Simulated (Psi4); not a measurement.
# C3F6 (hexafluoropropylene) at TPSS/def2-TZVP (density fitting), part 2 of 2

Psi4 1.11.

## 3. The doublet cation at the same level

c3f6.dat

```
memory 2200 MB

molecule system {
  1 2
  F
  C 1 r2
  F 2 r3 1 a3
  C 2 r4 1 a4 3 d4
  F 4 r5 2 a5 1 d5
  C 4 r6 2 a6 1 d6
  F 6 r7 4 a7 2 d7
  F 6 r8 7 a8 4 d8
  F 6 r9 8 a9 7 d9

  r2 = 1.300652
  r3 = 1.303319
  a3 = 112.02881
  r4 = 1.326397
  a4 = 125.59299
  d4 = 179.99741
  r5 = 1.330952
  a5 = 119.17521
  d5 = -179.98819
  r6 = 1.496042
  a6 = 127.37511
  d6 = -0.00305
  r7 = 1.335866
  a7 = 110.5039
  d7 = -120.70424
  r8 = 1.335847
  a8 = 107.11166
  d8 = 120.41401
  r9 = 1.328308
  a9 = 108.31767
  d9 = -116.63255
  symmetry c1
}

set reference uks
set puream true
set e_convergence 1e-09
set d_convergence 1e-08
set scf_type df
set dft_radial_points 99
set dft_spherical_points 590
set maxiter 100

energy_value, wavefunction = gradient('tpss/def2-TZVP', return_wfn=True)
```

Started as:

```bash
$ psi4 -i c3f6.dat -o c3f6.out -n 1
```

c3f6.out:

```text
Psi4 1.11 release

gradient() will perform analytic gradient computation.

   => Loading Basis Set <=

    Name: DEF2-TZVP
    Role: ORBITAL
    Keyword: BASIS

         ---------------------------------------------------------
                                   SCF
                              UKS Reference
                        1 Threads,   2098 MiB Core
         ---------------------------------------------------------

  ==> Geometry <==

    Molecular point group: c1
    Full point group: C1

    Geometry (in Angstrom), charge = 1, multiplicity = 2:

       Center              X                  Y                   Z               Mass
    ------------   -----------------  -----------------  -----------------  -----------------
         F           -0.000138272991    -1.380439302523    -1.631361095691    18.998403162730
         C           -0.000138272991    -1.380439302523    -0.330709095691    12.000000000000
         F           -0.000138272991    -2.588609986589     0.158130360495    18.998403162730
         C           -0.000089516430    -0.301850433779     0.441285108597    12.000000000000
         F            0.000143294172    -0.450620667632     1.763896385436    18.998403162730
         C            0.000038431384     1.128577891877     0.003088286892    12.000000000000
         F            1.075897688206     1.763022711071     0.476949659938    18.998403162730
         F           -1.073320613081     1.764221551132     0.480942561251    18.998403162730
         F           -0.002324218712     1.242167832141    -1.320351884109    18.998403162730

  Running in c1 symmetry.

  Rotational constants: A =      0.08580  B =      0.04204  C =      0.03307 [cm^-1]
  Rotational constants: A =   2572.32660  B =   1260.19510  C =    991.43802 [MHz]
  Nuclear repulsion =  512.614799859789173

  Charge       = 1
  Multiplicity = 2
  Electrons    = 71
  Nalpha       = 36
  Nbeta        = 35

  ==> Algorithm <==

  SCF Algorithm Type is DF.
  DIIS enabled.
  MOM disabled.
  Fractional occupation disabled.
  Guess Type is SAD.
  Energy threshold   = 1.00e-09
  Density threshold  = 1.00e-08
  Integral threshold = 1.00e-12

  ==> Primary Basis <==

  Basis Set: DEF2-TZVP
    Blend: DEF2-TZVP
    Number of shells: 99
    Number of basis functions: 279
    Number of Cartesian functions: 324
    Spherical Harmonics?: true
    Max angular momentum: 3

  ==> DFT Potential <==

   => LibXC <=

    Version 7.1.2

   => Composite Functional: TPSS <=

    TPSS Meta-GGA XC Functional

    Deriv               =              1
    GGA                 =           TRUE
    Meta                =           TRUE

    Exchange Hybrid     =          FALSE
    MP2 Hybrid          =          FALSE

   => Exchange Functionals <=

    1.0000   XC_MGGA_X_TPSS

   => Correlation Functionals <=

    1.0000   XC_MGGA_C_TPSS

   => LibXC Density Thresholds  <==

    XC_MGGA_C_TPSS:  1.00E-15
    XC_MGGA_X_TPSS:  1.00E-15

   => Molecular Quadrature <=

    Radial Scheme          =       TREUTLER
    Pruning Scheme         =           NONE
    Nuclear Scheme         =       TREUTLER

    Blocking Scheme        =         OCTREE
    BS radius alpha        =              1
    Pruning alpha          =              1
    Radial Points          =             99
    Spherical Points       =            590
    Total Points           =         498616
    Total Blocks           =           3517
    Max Points             =            256
    Max Functions          =            253
    Weights Tolerance      =       1.00E-15

   => Loading Basis Set <=

    Name: (DEF2-TZVP AUX)
    Role: JKFIT
    Keyword: DF_BASIS_SCF

  ==> Integral Setup <==

  DFHelper Memory: AOs need 0.372 GiB; user supplied 0.372 GiB.
  SCF_SUBTYPE=INCORE selected. In-core MEM_DF algorithm will be used.
  Using in-core AOs.

  ==> MemDFJK: Density-Fitted J/K Matrices <==

    J tasked:                   Yes
    K tasked:                    No
    wK tasked:                   No
    Memory [MiB]:               380
    Algorithm:                 Core
    Schwarz Cutoff:           1E-12
    Mask sparsity (%):      11.6417
    Fitting Condition:        1E-10

   => Auxiliary Basis Set <=

  Basis Set: (DEF2-TZVP AUX)
    Blend: DEF2-UNIVERSAL-JKFIT
    Number of shells: 225
    Number of basis functions: 687
    Number of Cartesian functions: 825
    Spherical Harmonics?: true
    Max angular momentum: 4

  Cached 16.7% of DFT collocation blocks in 1.008 [GiB].

  Minimum eigenvalue in the overlap matrix is 9.8925580435E-05.
  Reciprocal condition number of the overlap matrix is 1.3381519236E-05.
    Using symmetric orthogonalization.

  ==> Pre-Iterations <==

  SCF Guess: Superposition of Atomic Densities via on-the-fly atomic UHF (no occupation information).

   -------------------------
    Irrep   Nso     Nmo
   -------------------------
     A        279     279
   -------------------------
    Total     279     279
   -------------------------

  ==> Iterations <==

                           Total Energy        Delta E     RMS |[F,P]|

   @DF-UKS iter SAD:  -713.63083453383354   -7.13631e+02   0.00000e+00
   @DF-UKS iter   1:  -713.21721511797682    4.13619e-01   2.01067e-03 DIIS/ADIIS
   @DF-UKS iter   2:  -712.79397442777167    4.23241e-01   3.86376e-03 DIIS/ADIIS
   @DF-UKS iter   3:  -713.26040660657543   -4.66432e-01   1.28812e-03 DIIS/ADIIS
   @DF-UKS iter   4:  -713.30852011472371   -4.81135e-02   4.96062e-04 DIIS/ADIIS
   @DF-UKS iter   5:  -713.31279875290682   -4.27864e-03   3.20225e-04 DIIS/ADIIS
   @DF-UKS iter   6:  -713.31569032559344   -2.89157e-03   7.56456e-05 DIIS
   @DF-UKS iter   7:  -713.31579036050721   -1.00035e-04   5.04992e-05 DIIS
   @DF-UKS iter   8:  -713.31585481914158   -6.44586e-05   1.53138e-05 DIIS
   @DF-UKS iter   9:  -713.31585889608823   -4.07695e-06   9.35774e-06 DIIS
   @DF-UKS iter  10:  -713.31586081554053   -1.91945e-06   4.14294e-06 DIIS
   @DF-UKS iter  11:  -713.31586128697836   -4.71438e-07   1.38226e-06 DIIS
   @DF-UKS iter  12:  -713.31586133565804   -4.86797e-08   6.02592e-07 DIIS
   @DF-UKS iter  13:  -713.31586134636746   -1.07094e-08   1.97037e-07 DIIS
   @DF-UKS iter  14:  -713.31586134740394   -1.03648e-09   7.30799e-08 DIIS
   @DF-UKS iter  15:  -713.31586134736210    4.18368e-11   9.13531e-08 DIIS
   @DF-UKS iter  16:  -713.31586134753172   -1.69621e-10   3.87626e-08 DIIS
   @DF-UKS iter  17:  -713.31586134757617   -4.44516e-11   6.67116e-09 DIIS
  Energy and wave function converged.

  ==> Post-Iterations <==

   Electrons on quadrature grid:
      Nalpha   =   36.0000000314 ; deviation = 3.137e-08
      Nbeta    =   35.0000000135 ; deviation = 1.355e-08
      Ntotal   =   71.0000000449 ; deviation = 4.491e-08

   @Spin Contamination Metric:   2.305564437E-03
   @S^2 Expected:                7.500000000E-01
   @S^2 Observed:                7.523055644E-01
   @S   Expected:                5.000000000E-01
   @S   Observed:                5.000000000E-01

    Orbital Energies [Eh]
    ---------------------

    Alpha Occupied:

       1A    -24.765298     2A    -24.761488     3A    -24.753351
       4A    -24.664385     5A    -24.661722     6A    -24.661689
       7A    -10.505170     8A    -10.478455     9A    -10.433969
      10A     -1.528115    11A     -1.480012    12A     -1.466860
      13A     -1.457854    14A     -1.375468    15A     -1.370034
      16A     -1.087481    17A     -0.938550    18A     -0.874467
      19A     -0.839837    20A     -0.821553    21A     -0.801695
      22A     -0.786806    23A     -0.761052    24A     -0.757132
      25A     -0.724536    26A     -0.699318    27A     -0.696078
      28A     -0.675083    29A     -0.665286    30A     -0.628387
      31A     -0.628277    32A     -0.595569    33A     -0.593035
      34A     -0.588579    35A     -0.568712    36A     -0.556167

    Alpha Virtual:

      37A     -0.346309    38A     -0.277230    39A     -0.205895
      40A     -0.141457    41A     -0.119697    42A     -0.087726
      43A     -0.072787    44A     -0.046585    45A     -0.029606
      46A     -0.016162    47A     -0.003489    48A      0.031175
      49A      0.037296    50A      0.047610    51A      0.065089
      52A      0.071944    53A      0.098123    54A      0.120021
      55A      0.126407    56A      0.155731    57A      0.184500
      58A      0.243648    59A      0.244658    60A      0.264546
      61A      0.301478    62A      0.307612    63A      0.324686
      64A      0.329750    65A      0.356726    66A      0.358015
      67A      0.396213    68A      0.399391    69A      0.466167
      70A      0.478436    71A      0.486415    72A      0.496392
      73A      0.528111    74A      0.528412    75A      0.559860
      76A      0.563576    77A      0.602500    78A      0.611390
      79A      0.624301    80A      0.628257    81A      0.642330
      82A      0.656326    83A      0.698660    84A      0.710240
[... 57 lines of this table left out ...]
     256A      8.464276   257A      8.484882   258A      8.511863
     259A      8.543501   260A      8.577364   261A      8.586888
     262A      8.612050   263A      8.616674   264A      8.664895
     265A      8.695954   266A      8.712748   267A      8.726571
     268A      8.798277   269A      8.818415   270A      8.872420
     271A     22.142565   272A     22.569915   273A     22.865978
     274A     56.622461   275A     56.810320   276A     56.825612
     277A     56.898111   278A     56.915399   279A     56.987754

    Beta Occupied:

       1A    -24.762165     2A    -24.758447     3A    -24.748516
       4A    -24.664282     5A    -24.660857     6A    -24.660828
       7A    -10.500520     8A    -10.478845     9A    -10.426299
      10A     -1.522571    11A     -1.473152    12A     -1.462935
      13A     -1.454114    14A     -1.374703    15A     -1.368346
      16A     -1.066911    17A     -0.933810    18A     -0.870559
      19A     -0.835630    20A     -0.819144    21A     -0.784611
      22A     -0.777952    23A     -0.756603    24A     -0.756208
      25A     -0.702303    26A     -0.696145    27A     -0.681343
      28A     -0.672217    29A     -0.662884    30A     -0.626869
      31A     -0.626704    32A     -0.591726    33A     -0.590675
      34A     -0.585128    35A     -0.567619

    Beta Virtual:

      36A     -0.509496    37A     -0.303270    38A     -0.266211
      39A     -0.193426    40A     -0.124739    41A     -0.115110
      42A     -0.078045    43A     -0.069634    44A     -0.036963
      45A     -0.023268    46A     -0.012184    47A     -0.001181
      48A      0.033054    49A      0.041836    50A      0.050593
      51A      0.069769    52A      0.079474    53A      0.107356
      54A      0.124007    55A      0.129804    56A      0.161609
      57A      0.197589    58A      0.245395    59A      0.253048
      60A      0.266736    61A      0.308834    62A      0.309787
      63A      0.325305    64A      0.336853    65A      0.360820
      66A      0.364245    67A      0.400502    68A      0.407441
      69A      0.472583    70A      0.480709    71A      0.489914
      72A      0.498443    73A      0.529999    74A      0.534544
      75A      0.561229    76A      0.565775    77A      0.606551
      78A      0.618673    79A      0.631307    80A      0.635829
      81A      0.645503    82A      0.665338    83A      0.699842
[... 57 lines of this table left out ...]
     255A      8.428235   256A      8.472168   257A      8.489327
     258A      8.518260   259A      8.547134   260A      8.582409
     261A      8.592892   262A      8.616035   263A      8.621637
     264A      8.666669   265A      8.700272   266A      8.714522
     267A      8.729031   268A      8.804509   269A      8.819895
     270A      8.874801   271A     22.152981   272A     22.570739
     273A     22.876358   274A     56.626643   275A     56.811364
     276A     56.828509   277A     56.899810   278A     56.917009
     279A     56.991871

    Final Occupation by Irrep:
              A
    DOCC [    35 ]
    SOCC [     1 ]
    NA   [    36 ]
    NB   [    35 ]

  @DF-UKS Final Energy:  -713.31586134757617

   => Energetics <=

    Nuclear Repulsion Energy =            512.6147998597891728
    One-Electron Energy =               -1991.4341378326234917
    Two-Electron Energy =                 844.2813974734913245
    DFT Exchange-Correlation Energy =     -78.7779208482332365
    Empirical Dispersion Energy =           0.0000000000000000
    VV10 Nonlocal Energy =                  0.0000000000000000
    Total Energy =                       -713.3158613475761740

  UHF NO Occupations:
  HONO-2 :   34  A 1.9996666
  HONO-1 :   35  A 1.9996141
  HONO-0 :   36  A 1.0000000
  LUNO+0 :   37  A 0.0003859
  LUNO+1 :   38  A 0.0003334
  LUNO+2 :   39  A 0.0001608
  LUNO+3 :   40  A 0.0001170

Computation Completed

Properties will be evaluated at   0.000000,   0.000000,   0.000000 [a0]

Properties computed using the SCF density matrix

 Multipole Moments:

 ------------------------------------------------------------------------------------
     Multipole            Electronic (a.u.)      Nuclear  (a.u.)        Total (a.u.)
 ------------------------------------------------------------------------------------

 L = 1.  Multiply by 2.5417464519 to convert [e a0] to [Debye]
 Dipole X            :          0.0000096           -0.0001128           -0.0001032
 Dipole Y            :         -1.1405228           -0.3299307           -1.4704535
 Dipole Z            :         -0.0499886            0.0677272            0.0177386
 Magnitude           :                                                    1.4705605

 ------------------------------------------------------------------------------------

	total time  =        427 seconds =       7.12 minutes

         ------------------------------------------------------------
                                   SCF GRAD
         ------------------------------------------------------------

  ==> Geometry <==

    Molecular point group: c1
    Full point group: C1

    Geometry (in Angstrom), charge = 1, multiplicity = 2:

       Center              X                  Y                   Z               Mass
    ------------   -----------------  -----------------  -----------------  -----------------
         F           -0.000138272991    -1.380439302523    -1.631361095691    18.998403162730
         C           -0.000138272991    -1.380439302523    -0.330709095691    12.000000000000
         F           -0.000138272991    -2.588609986589     0.158130360495    18.998403162730
         C           -0.000089516430    -0.301850433779     0.441285108597    12.000000000000
         F            0.000143294172    -0.450620667632     1.763896385436    18.998403162730
         C            0.000038431384     1.128577891877     0.003088286892    12.000000000000
         F            1.075897688206     1.763022711071     0.476949659938    18.998403162730
         F           -1.073320613081     1.764221551132     0.480942561251    18.998403162730
         F           -0.002324218712     1.242167832141    -1.320351884109    18.998403162730

  Nuclear repulsion =  512.614799859789059

  ==> Basis Set <==

  Basis Set: DEF2-TZVP
    Blend: DEF2-TZVP
    Number of shells: 99
    Number of basis functions: 279
    Number of Cartesian functions: 324
    Spherical Harmonics?: true
    Max angular momentum: 3

  ==> DFJKGrad: Density-Fitted SCF Gradients <==

    Gradient:                    1
    J tasked:                  Yes
    K tasked:                   No
    wK tasked:                  No
    Integrals threads:           1
    Memory [MiB]:             1573
    Schwarz Cutoff:          1E-12
    Fitting Condition:       1E-10

   => Auxiliary Basis Set <=

  Basis Set: (DEF2-TZVP AUX)
    Blend: DEF2-UNIVERSAL-JKFIT
    Number of shells: 225
    Number of basis functions: 687
    Number of Cartesian functions: 825
    Spherical Harmonics?: true
    Max angular momentum: 4

  ==> DFT Potential <==

   => LibXC <=

    Version 7.1.2

   => Composite Functional: TPSS <=

    TPSS Meta-GGA XC Functional

    Deriv               =              1
    GGA                 =           TRUE
    Meta                =           TRUE

    Exchange Hybrid     =          FALSE
    MP2 Hybrid          =          FALSE

   => Exchange Functionals <=

    1.0000   XC_MGGA_X_TPSS

   => Correlation Functionals <=

    1.0000   XC_MGGA_C_TPSS

   => LibXC Density Thresholds  <==

    XC_MGGA_C_TPSS:  1.00E-15
    XC_MGGA_X_TPSS:  1.00E-15

   => Molecular Quadrature <=

    Radial Scheme          =       TREUTLER
    Pruning Scheme         =           NONE
    Nuclear Scheme         =       TREUTLER

    Blocking Scheme        =         OCTREE
    BS radius alpha        =              1
    Pruning alpha          =              1
    Radial Points          =             99
    Spherical Points       =            590
    Total Points           =         498616
    Total Blocks           =           3517
    Max Points             =            256
    Max Functions          =            253
    Weights Tolerance      =       1.00E-15

  -Total Gradient:
     Atom            X                  Y                   Z
    ------   -----------------  -----------------  -----------------
       1       -0.000000285712    -0.009352841882    -0.027068558353
       2        0.000002493210     0.112700456199     0.069547696547
       3        0.000000970010    -0.025049442411     0.002010053132
       4       -0.000032207572    -0.062779076885    -0.087318979414
       5        0.000007729539     0.004462238301     0.033364866965
       6        0.000021616185    -0.048822881165     0.011561203271
       7       -0.007789346026     0.010108868980    -0.005444590734
       8        0.007766068254     0.010086133132    -0.005462123043
       9        0.000022673287     0.008691148913     0.008813325795

	total time  =         41 seconds =       0.68 minutes

    Psi4 run time: 0:07:48.00
```

It took 7.8 min on 1 thread of AMD EPYC 7R43 (Zen 3), shared host; peak memory 1.7 GiB.

## 4. What came out

The summary covers parts 1 to 2.

Level: TPSS/def2-TZVP (density fitting).

| quantity | value |
| --- | --- |
| singlet C3F6: total energy | -713.69849 Eh |
| singlet C3F6: dipole moment | 1.08 D |
| singlet C3F6: HOMO energy | -6.90 eV |
| singlet C3F6: LUMO energy | -1.28 eV |
| singlet C3F6: HOMO–LUMO gap | 5.62 eV |
| singlet C3F6: largest force on an atom | 0.995 eV/Å |
| doublet cation: total energy | -713.31586 Eh |
| doublet cation: HOMO energy (highest over α and β) | -15.13 eV |
| doublet cation: LUMO energy (lowest over α and β) | -13.86 eV |
| doublet cation: ⟨S²⟩ | 0.752 |
| doublet cation: largest force on an atom | 6.810 eV/Å |
| vertical ionisation energy (to the doublet cation) | 10.412 eV |

In words: The vertical ionisation energy comes to 10.41 eV (1005 kJ/mol). The largest force (singlet C3F6) is 1.00 eV/Å: the shape isn't a stationary point for this species at this level. −ε(HOMO) before ionisation, 6.90 eV, is 3.51 eV below this ionisation energy.
